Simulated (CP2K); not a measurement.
# C9H12O (3-isopropylphenol) at GFN1-xTB

What is the energy difference between two shapes of C9H12O (3-isopropylphenol) at GFN1-xTB? 

The calculation is run with CP2K 2026.2.

5 further runs of the same task are left out: 2 that didn't finish, 3 set aside as unsound or not needed.

## (1) The system as given

C9H12O: 22 atoms, total charge 0, spin state singlet. As SMILES, `CC(C)c1cccc(O)c1`. Geometry: relaxed at GFN2-xTB. This is one conformer, not always the lowest.

Some bond lengths: C1–C2 1.530 Å, C2–C3 1.530 Å, C2–C4 1.509 Å, C4–C5 1.389 Å, C5–C6 1.384 Å, C6–C7 1.381 Å, C7–C8 1.390 Å, C8–O9 1.363 Å, C4–C10 1.388 Å, C8–C10 1.389 Å, C1–H11 1.087 Å, C1–H12 1.088 Å, C1–H13 1.088 Å, C2–H14 1.096 Å, C3–H15 1.088 Å, C3–H16 1.087 Å. Some angles: C1–C2–C3 110.8°, C1–C2–C4 110.9°, C3–C2–C4 110.8°, C2–C4–C5 121.3°, C2–C4–C10 120.1°, C5–C4–C10 118.6°, C4–C5–C6 120.5°, C5–C6–C7 120.7°, C6–C7–C8 119.3°, C7–C8–O9 118.4°.

## (2) Energy and gradient at GFN1-xTB

Input file molecule.xyz:

```xyz
22

C      0.275440    -1.104390    -2.191040
C      0.166930    -1.320730    -0.680360
C     -1.029110    -2.214030    -0.344250
C      0.069610    -0.001100     0.045690
C     -0.986550     0.871500    -0.182530
C     -1.060230     2.076930     0.492980
C     -0.087620     2.435150     1.405360
C      0.974480     1.570490     1.643310
O      1.922940     1.943170     2.548100
C      1.045340     0.361620     0.963220
H     -0.627040    -0.640010    -2.580110
H      1.119390    -0.458300    -2.421690
H      0.417660    -2.056230    -2.698420
H      1.076780    -1.831040    -0.343960
H     -1.105600    -2.355260     0.731630
H     -1.955160    -1.767980    -0.697580
H     -0.915440    -3.188110    -0.815080
H     -1.758560     0.612790    -0.890760
H     -1.886680     2.746680     0.306320
H     -0.129050     3.369990     1.940780
H      2.595690     1.255450     2.613890
H      1.876790    -0.306590     1.154520
```

Input file calc.py:

```python
import numpy as np
from ase.io import read
from ase.calculators.cp2k import CP2K

atoms = read("molecule.xyz")
atoms.set_cell([16.6, 18.6, 17.3])
atoms.center()
template = """
&FORCE_EVAL
   METHOD QS
   &DFT
      &QS
         METHOD XTB
         EPS_DEFAULT 1.0E-10
         &XTB
            GFN_TYPE TBLITE
            &TBLITE
               METHOD GFN1
            &END TBLITE
            CHECK_ATOMIC_CHARGES F
         &END XTB
      &END QS
      &POISSON
         PERIODIC NONE
         POISSON_SOLVER ANALYTIC
      &END POISSON
      &SCF
         SCF_GUESS ATOMIC
         EPS_SCF 1.0E-06
         MAX_SCF 150
         ADDED_MOS 8
         &DIAGONALIZATION
            ALGORITHM STANDARD
         &END DIAGONALIZATION
         &MIXING
            METHOD DIRECT_P_MIXING
            ALPHA 0.4
         &END MIXING
         &SMEAR ON
            METHOD FERMI_DIRAC
            ELECTRONIC_TEMPERATURE [K] 300
         &END SMEAR
      &END SCF
      &PRINT
         &MOMENTS
            PERIODIC F
            REFERENCE COM
            MAX_MOMENT 1
         &END MOMENTS
         &MO ON
            ENERGIES T
            OCCUPATION_NUMBERS T
            NDIGITS 6
            &EACH
               QS_SCF 0
            &END EACH
            ADD_LAST NUMERIC
         &END MO
         &HIRSHFELD OFF
         &END HIRSHFELD
      &END PRINT
   &END DFT
   &SUBSYS
   &END SUBSYS
&END FORCE_EVAL
"""
calculator = CP2K(command="cp2k.psmp -s", label="gas", inp=template, basis_set=None, basis_set_file=None, potential_file=None, pseudo_potential=None, xc=None, cutoff=None, max_scf=None, charge=None, uks=False,
            force_eval_method=None, print_level="LOW", poisson_solver=None, stress_tensor=False)
atoms.calc = calculator
e = atoms.get_potential_energy()
f = atoms.get_forces()
print(f"energy = {e:.6f} eV")
print("forces (eV/angstrom):")
for s, v in zip(atoms.get_chemical_symbols(), f):
    print(f"{s:2s} {v[0]:10.5f} {v[1]:10.5f} {v[2]:10.5f}")
```

Command:

```bash
$ OMP_NUM_THREADS=1 python calc.py
```

The program printed:

```text
energy = -821.945187 eV
forces (eV/angstrom):
C    -0.00482    0.00340   -0.05721
C     0.06133   -0.04234    0.02461
C    -0.04082   -0.03223    0.00995
C    -0.01323    0.03183    0.00859
C    -0.10061   -0.03353   -0.09207
C    -0.04011    0.06625    0.01069
C     0.10608    0.05118    0.10824
C    -0.01939    0.12166    0.05948
O    -0.14031   -0.09197   -0.15719
C     0.26226   -0.15858    0.09191
H    -0.10575    0.05273   -0.04432
H     0.08595    0.04979    0.00593
H     0.01540   -0.08306   -0.02634
H     0.08046   -0.05723    0.02106
H     0.02013   -0.00348    0.09055
H    -0.10758    0.05283   -0.04274
H     0.02399   -0.07778   -0.04252
H    -0.13815   -0.03388   -0.11951
H    -0.12911    0.09428   -0.03542
H    -0.04589    0.16368    0.06585
H     0.13913   -0.03050    0.08129
H     0.09100   -0.04307    0.03919
```

gas.out:

```text
CP2K| version string:                                       CP2K version 2026.2
 CP2K| Input file name                                                   gas.inp

 GLOBAL| Basis set file name                                           BASIS_SET
 GLOBAL| Potential file name                                           POTENTIAL
 GLOBAL| Coordinate file name                                      __STD_INPUT__
 GLOBAL| Method name                                                        CP2K
 GLOBAL| Project name                                                        gas
 GLOBAL| Run type                                                   ENERGY_FORCE
 GLOBAL| FFT library                                                       FFTW3
 GLOBAL| Diagonalization library                                       ScaLAPACK
 GLOBAL| Global print level                                                  LOW
 GLOBAL| Total number of message passing processes                             1
 GLOBAL| Number of threads for this process                                    1
 GLOBAL| CPU model name                          Intel(R) Xeon(R) Platinum 8488C

 GENERATE|  Preliminary Number of Bonds generated:                             0
 GENERATE|  Achieved consistency in connectivity generation.

 *** WARNING in qs_kind_types.F:2330 :: Information provided in the input ***
 *** file regarding BASIS for KIND <C> will be ignored!                   ***

 *** WARNING in qs_kind_types.F:2330 :: Information provided in the input ***
 *** file regarding BASIS for KIND <O> will be ignored!                   ***

 *** WARNING in qs_kind_types.F:2330 :: Information provided in the input ***
 *** file regarding BASIS for KIND <H> will be ignored!                   ***

[... 72 lines left out ...]
  *** SCF run converged in    12 steps ***
[... 2 lines left out ...]
  Repulsive potential energy:                                   0.45305121902937
[... 1 line left out ...]
  Self-consistent dispersion energy:                            0.00000000000000
[... 2 lines left out ...]
  Electronic entropic energy:                                  -0.00000000000000
[... 2 lines left out ...]
  Total energy:                                               -30.20593114985352
[... 2 lines left out ...]
 TB_DIPOLE| Dipole type                                             non-periodic
[... 1 line left out ...]
 TB_DIPOLE| Moment [a.u.]           0.14421192      -0.55500511      -0.23201122
[... 1 line left out ...]
 TB_DIPOLE| Derivative [a.u.]       0.00000000       0.00000000       0.00000000
[... 13 lines left out ...]
 ENERGY| Total FORCE_EVAL ( QS ) energy [hartree]            -30.205931149853519

 -------------------------------------------------------------------------------
 -                                                                             -
 -                                T I M I N G                                  -
 -                                                                             -
 -------------------------------------------------------------------------------
 SUBROUTINE                       CALLS  ASD         SELF TIME        TOTAL TIME
                                MAXIMUM       AVERAGE  MAXIMUM  AVERAGE  MAXIMUM
 CP2K                                 1  1.0    0.064    0.064    0.127    0.127
 qs_forces                            1  2.0    0.000    0.000    0.050    0.050
 qs_energies                          1  3.0    0.000    0.000    0.039    0.039
 scf_env_do_scf                       1  4.0    0.000    0.000    0.032    0.032
 scf_env_do_scf_inner_loop           12  5.0    0.001    0.001    0.032    0.032
 qs_scf_new_mos                      12  6.0    0.000    0.000    0.026    0.026
 cp_dbcsr_plus_fm_fm_t               14  7.9    0.000    0.000    0.012    0.012
 calculate_dm_sparse                 13  7.0    0.000    0.000    0.012    0.012
 dbcsr_multiply_generic              14  8.9    0.000    0.000    0.009    0.009
 eigensolver                         13  7.0    0.000    0.000    0.008    0.008
 build_tblite_matrices                2  4.0    0.005    0.005    0.008    0.008
 rebuild_ks_matrix                   13  6.8    0.000    0.000    0.007    0.007
 build_tblite_ks_matrix              13  7.8    0.007    0.007    0.007    0.007
 read_input                           1  2.0    0.004    0.004    0.007    0.007
 copy_dbcsr_to_fm                    25  7.4    0.000    0.000    0.007    0.007
 -------------------------------------------------------------------------------

 -------------------------------------------------------------------------------
```

Run time: 1.5 s. Hardware: 1 thread of Intel Xeon Platinum 8488C (Sapphire Rapids), shared host; peak memory 0.19 GiB.

## (3) The distorted shape, same level

Input file molecule.xyz:

```xyz
22

C      0.286183    -1.102915    -2.189800
C      0.148753    -1.337091    -0.701744
C     -1.062964    -2.208701    -0.345686
C      0.063940    -0.017932     0.062703
C     -0.947673     0.848981    -0.192219
C     -1.023806     2.094871     0.486823
C     -0.104186     2.411341     1.419676
C      0.966700     1.560734     1.658187
O      1.910034     1.939372     2.566348
C      1.066706     0.359036     0.976514
H     -0.589749    -0.647557    -2.592029
H      1.113924    -0.476109    -2.435706
H      0.407213    -2.061029    -2.741802
H      1.117141    -1.865072    -0.360130
H     -1.135602    -2.358676     0.708156
H     -1.964593    -1.763061    -0.691639
H     -0.937868    -3.231626    -0.820682
H     -1.738304     0.631843    -0.855475
H     -1.858619     2.722814     0.271511
H     -0.129751     3.347235     1.958642
H      2.578902     1.287024     2.620944
H      1.903120    -0.319832     1.151474
```

Input file cp2k_ase.py:

```python
import numpy as np
from ase.io import read
from ase.calculators.cp2k import CP2K

atoms = read("molecule.xyz")
atoms.set_cell([16.5, 18.6, 17.4])
atoms.center()
inp = """
&FORCE_EVAL
 METHOD QUICKSTEP
 &DFT
  CHARGE 0
  MULTIPLICITY 1
  &QS
   METHOD XTB
   EPS_DEFAULT 1.0E-10
   &XTB
    GFN_TYPE TBLITE
    &TBLITE
     METHOD GFN1
    &END TBLITE
    CHECK_ATOMIC_CHARGES F
   &END XTB
  &END QS
  &POISSON
   PERIODIC NONE
   POISSON_SOLVER ANALYTIC
  &END POISSON
  &SCF
   SCF_GUESS ATOMIC
   EPS_SCF 1.0E-06
   MAX_SCF 150
   ADDED_MOS 8
   &DIAGONALIZATION
    ALGORITHM STANDARD
   &END DIAGONALIZATION
   &MIXING
    METHOD DIRECT_P_MIXING
    ALPHA 0.4
   &END MIXING
   &SMEAR ON
    METHOD FERMI_DIRAC
    ELECTRONIC_TEMPERATURE [K] 300
   &END SMEAR
  &END SCF
  &PRINT
   &MOMENTS
    PERIODIC F
    REFERENCE COM
    MAX_MOMENT 1
   &END MOMENTS
   &MO ON
    ENERGIES T
    OCCUPATION_NUMBERS T
    NDIGITS 6
    &EACH
     QS_SCF 0
    &END EACH
    ADD_LAST NUMERIC
   &END MO
   &HIRSHFELD OFF
   &END HIRSHFELD
  &END PRINT
 &END DFT
 &SUBSYS
 &END SUBSYS
&END FORCE_EVAL
"""
calc = CP2K(command="cp2k.psmp -s", label="molecule", inp=inp, basis_set=None, basis_set_file=None, potential_file=None, pseudo_potential=None, xc=None, cutoff=None, max_scf=None, charge=None, uks=False,
            force_eval_method=None, print_level="LOW", poisson_solver=None, stress_tensor=False)
atoms.calc = calc
print("E / eV:", round(atoms.get_potential_energy(), 6))
forces = atoms.get_forces()
print(np.array2string(forces, precision=5, suppress_small=True))
print("largest force / (eV/A): %.4f" % np.linalg.norm(forces, axis=1).max())
```

Command:

```bash
$ OMP_NUM_THREADS=1 python cp2k_ase.py
```

The program printed:

```text
E / eV: -821.667536
[[-0.16505 -1.22769 -0.63106]
 [ 1.43367 -0.43835  1.25882]
 [ 1.12065 -1.46404 -1.03445]
 [ 1.2075  -0.67681 -0.04439]
 [-0.5283   1.86087  0.88379]
 [-0.59566 -1.63091 -1.09489]
 [ 0.77907  0.87622  0.81216]
 [ 0.45884 -0.4548   0.05571]
 [-1.19234  0.99801 -0.19576]
 [-0.08961 -0.48041 -0.18981]
 [-0.81546  0.46177 -0.25883]
 [ 0.71405  0.43587  0.02321]
 [ 0.03605  0.41972  0.45122]
 [-1.28638  0.50706 -0.31432]
 [ 0.03292 -0.025    0.81008]
 [-0.76138  0.32273 -0.37726]
 [-0.23095  1.10774  0.41719]
 [-0.69029 -0.35968 -0.80673]
 [-0.41007  0.48162 -0.08385]
 [-0.08908  0.14207  0.08906]
 [ 1.1798  -1.04454  0.17794]
 [-0.10801  0.18855  0.05217]]
largest force / (eV/A): 2.1267
```

molecule.out:

```text
CP2K| version string:                                       CP2K version 2026.2
 CP2K| Input file name                                              molecule.inp

 GLOBAL| Basis set file name                                           BASIS_SET
 GLOBAL| Potential file name                                           POTENTIAL
 GLOBAL| Coordinate file name                                      __STD_INPUT__
 GLOBAL| Method name                                                        CP2K
 GLOBAL| Project name                                                   molecule
 GLOBAL| Run type                                                   ENERGY_FORCE
 GLOBAL| FFT library                                                       FFTW3
 GLOBAL| Diagonalization library                                       ScaLAPACK
 GLOBAL| Global print level                                                  LOW
 GLOBAL| Total number of message passing processes                             1
 GLOBAL| Number of threads for this process                                    1
 GLOBAL| CPU model name                          Intel(R) Xeon(R) Platinum 8488C

 GENERATE|  Preliminary Number of Bonds generated:                             0
 GENERATE|  Achieved consistency in connectivity generation.

 *** WARNING in qs_kind_types.F:2330 :: Information provided in the input ***
 *** file regarding BASIS for KIND <C> will be ignored!                   ***

 *** WARNING in qs_kind_types.F:2330 :: Information provided in the input ***
 *** file regarding BASIS for KIND <O> will be ignored!                   ***

 *** WARNING in qs_kind_types.F:2330 :: Information provided in the input ***
 *** file regarding BASIS for KIND <H> will be ignored!                   ***

[... 72 lines left out ...]
  *** SCF run converged in    12 steps ***
[... 2 lines left out ...]
  Repulsive potential energy:                                   0.46625310361424
[... 1 line left out ...]
  Self-consistent dispersion energy:                            0.00000000000000
[... 2 lines left out ...]
  Electronic entropic energy:                                  -0.00000000000000
[... 2 lines left out ...]
  Total energy:                                               -30.19572764409501
[... 2 lines left out ...]
 TB_DIPOLE| Dipole type                                             non-periodic
[... 1 line left out ...]
 TB_DIPOLE| Moment [a.u.]           0.11035483      -0.48550012      -0.23067507
[... 1 line left out ...]
 TB_DIPOLE| Derivative [a.u.]       0.00000000       0.00000000       0.00000000
[... 13 lines left out ...]
 ENERGY| Total FORCE_EVAL ( QS ) energy [hartree]            -30.195727644095008

 -------------------------------------------------------------------------------
 -                                                                             -
 -                                T I M I N G                                  -
 -                                                                             -
 -------------------------------------------------------------------------------
 SUBROUTINE                       CALLS  ASD         SELF TIME        TOTAL TIME
                                MAXIMUM       AVERAGE  MAXIMUM  AVERAGE  MAXIMUM
 CP2K                                 1  1.0    0.066    0.066    0.130    0.130
 qs_forces                            1  2.0    0.000    0.000    0.050    0.050
 qs_energies                          1  3.0    0.000    0.000    0.038    0.038
 scf_env_do_scf                       1  4.0    0.000    0.000    0.031    0.031
 scf_env_do_scf_inner_loop           12  5.0    0.001    0.001    0.031    0.031
 qs_scf_new_mos                      12  6.0    0.000    0.000    0.026    0.026
 cp_dbcsr_plus_fm_fm_t               14  7.9    0.000    0.000    0.012    0.012
 calculate_dm_sparse                 13  7.0    0.000    0.000    0.011    0.011
 dbcsr_multiply_generic              14  8.9    0.000    0.000    0.009    0.009
 eigensolver                         13  7.0    0.000    0.000    0.008    0.008
 build_tblite_matrices                2  4.0    0.005    0.005    0.008    0.008
 rebuild_ks_matrix                   13  6.8    0.000    0.000    0.007    0.007
 build_tblite_ks_matrix              13  7.8    0.007    0.007    0.007    0.007
 read_input                           1  2.0    0.004    0.004    0.007    0.007
 copy_dbcsr_to_fm                    25  7.4    0.000    0.000    0.007    0.007
 -------------------------------------------------------------------------------

 -------------------------------------------------------------------------------
```

Run time: 1.5 s. Hardware: 1 thread of Intel Xeon Platinum 8488C (Sapphire Rapids), shared host; peak memory 0.19 GiB.

## (4) What came out

At GFN1-xTB:

```
                                                  quantity         value
                                 first shape: total energy  -30.20593 Eh
    first shape: dipole moment (from atomic charges alone)        1.57 D
                                  first shape: HOMO energy     -11.30 eV
                                  first shape: LUMO energy      -6.99 eV
                                first shape: HOMO–LUMO gap       4.31 eV
                             distorted shape: total energy  -30.19573 Eh
distorted shape: dipole moment (from atomic charges alone)        1.39 D
                              distorted shape: HOMO energy     -11.32 eV
                              distorted shape: LUMO energy      -6.99 eV
                            distorted shape: HOMO–LUMO gap       4.32 eV
                    energy change with the atoms displaced      0.278 eV
```

With the atoms displaced the energy rises by 0.28 eV (6.4 kcal/mol). The first shape isn't relaxed at this level, so the change isn't measured from a minimum. The dipole (first shape) comes from point charges on the atoms alone, without atomic dipoles, so it is partial. The dipole (distorted shape) comes from point charges on the atoms alone, without atomic dipoles, so it is partial.
